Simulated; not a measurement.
## C2H6AsF, SMILES CC(F)[AsH2]: a single point in a Gaussian basis, step by step

With the Python package of the program (0.2.0).

Notebook, run cell by cell (the value of a cell's last expression is shown):

```python
import dft as az
import numpy as np
```

```python
geometry_ang = [
    ("C", [-0.6782, 0.1675, -0.7225]),
    ("C", [-0.0394, -0.8015, 0.1711]),
    ("F", [0.5499, -1.7639, -0.6132]),
    ("As", [1.3913, 0.0843, 1.3174]),
    ("H", [-1.4804, -0.3122, -1.3798]),
    ("H", [-1.2421, 1.0006, -0.1269]),
    ("H", [0.0404, 0.7055, -1.3964]),
    ("H", [-0.7531, -1.2701, 0.8155]),
    ("H", [0.3572, 1.2504, 1.7777]),
    ("H", [1.9375, 0.8882, 0.16]),
]
molecule = az.Crystal.molecule()
for symbol, xyz in geometry_ang:
    molecule = molecule.atom(symbol, xyz)
```

```python
calc = (
    molecule.calculation()
    .basis(gaussian="cc-pVDZ")
    .functional("PBE")
    .forces()
)
print(calc.to_yaml())
outcome = calc.run(threads=1, backend="cpu")
data = outcome.report
```

    crystal:
      periodic: [false, false, false]
      atoms:
        - { symbol: C, position_ang: [-0.6782, 0.1675, -0.7225] }
        - { symbol: C, position_ang: [-0.0394, -0.8015, 0.1711] }
        - { symbol: F, position_ang: [0.5499, -1.7639, -0.6132] }
        - { symbol: As, position_ang: [1.3913, 0.0843, 1.3174] }
        - { symbol: H, position_ang: [-1.4804, -0.3122, -1.3798] }
        - { symbol: H, position_ang: [-1.2421, 1.0006, -0.1269] }
        - { symbol: H, position_ang: [0.0404, 0.7055, -1.3964] }
        - { symbol: H, position_ang: [-0.7531, -1.2701, 0.8155] }
        - { symbol: H, position_ang: [0.3572, 1.2504, 1.7777] }
        - { symbol: H, position_ang: [1.9375, 0.8882, 0.16] }
    basis:
      gaussian:
        orbitals: cc-pVDZ
    hamiltonian:
      xc: pbe
    output:
      forces: true

```python
data["mean_field"]["state"]["spin_squared"]
```

    -4.973799150320701e-14

```python
for key in ("converged", "free_energy_ev", "reference_energy_ev", "n_frozen", "n_occupied", "n_virtual"):
    print(f"{key:22s} {data[key]}")

field = data["mean_field"]
print("<S^2> =", round(abs(field["state"]["spin_squared"]), 4), " relativity:", field["relativity"])
print("passes:", field["passes"])
if "symmetry" in field:
    print("occupied orbitals by irrep:", field["symmetry"]["occupied"])
```

    converged              True
    free_energy_ev         -65713.83003665227
    reference_energy_ev    -65713.83003665227
    n_frozen               0
    n_occupied             [30, 30]
    n_virtual              [69, 69]
    <S^2> = 0.0  relativity: none
    passes: {'evaluations': 17, 'products': 12}
    occupied orbitals by irrep: [{'A': 30}, {'A': 30}]

```python
symbols = [site.symbol for site in molecule.cartesian_sites]
print("forces (eV/A)")
for symbol, f in zip(symbols, data["forces_ev_ang"]):
    print(f"  {symbol:2s} {f[0]:9.4f} {f[1]:9.4f} {f[2]:9.4f}")
```

    forces (eV/A)
      C    -2.3292    2.3106   -0.8970
      C     1.1107    0.8098   -0.0763
      F     0.6691   -0.9910   -0.3537
      As   -0.7615    0.1387    1.0876
      H     0.6779    0.2193    0.4440
      H     0.7942   -1.1438   -0.7364
      H    -0.1964   -0.3371    0.2660
      H    -0.8791   -0.6789    1.0415
      H     0.8056   -0.7164   -0.3287
      H     0.1088    0.3888   -0.4470

```python
charges = data["charge_distribution"]
dipole = np.array(charges["dipole_moment_e_ang"]) * 4.803205
print("dipole (D): {:.3f} {:.3f} {:.3f}, length {:.3f}".format(*dipole, np.linalg.norm(dipole)))
print("atom  Mulliken   Lowdin")
for symbol, m, l in zip(symbols, charges["mulliken_charges_e"], charges["lowdin_charges_e"]):
    print(f"{symbol:4s} {m:9.3f} {l:8.3f}")
```

    dipole (D): -1.117 0.942 0.048, length 1.462
    atom  Mulliken   Lowdin
    C       -0.076   -0.076
    C        0.041   -0.288
    F       -0.192    0.161
    As       0.094    0.244
    H        0.043    0.023
    H        0.043    0.036
    H        0.052    0.016
    H        0.028   -0.016
    H       -0.024   -0.042
    H       -0.010   -0.060

Total energies depend on the basis set; only differences at equal settings carry meaning. The geometry is a force-field or estimated start, not a minimum of this method, and the basis set is short of its limit. The Löwdin charges here are taken after orthogonalising the functions within each atom; they differ from plain Löwdin charges, and their signs can be unphysical. Timing: 3.7 s on 1 thread of Arm Neoverse V2, with other jobs on the host, peak memory 0.21 GiB.

(Lines on the test bed's own set-up are left out of the output.)
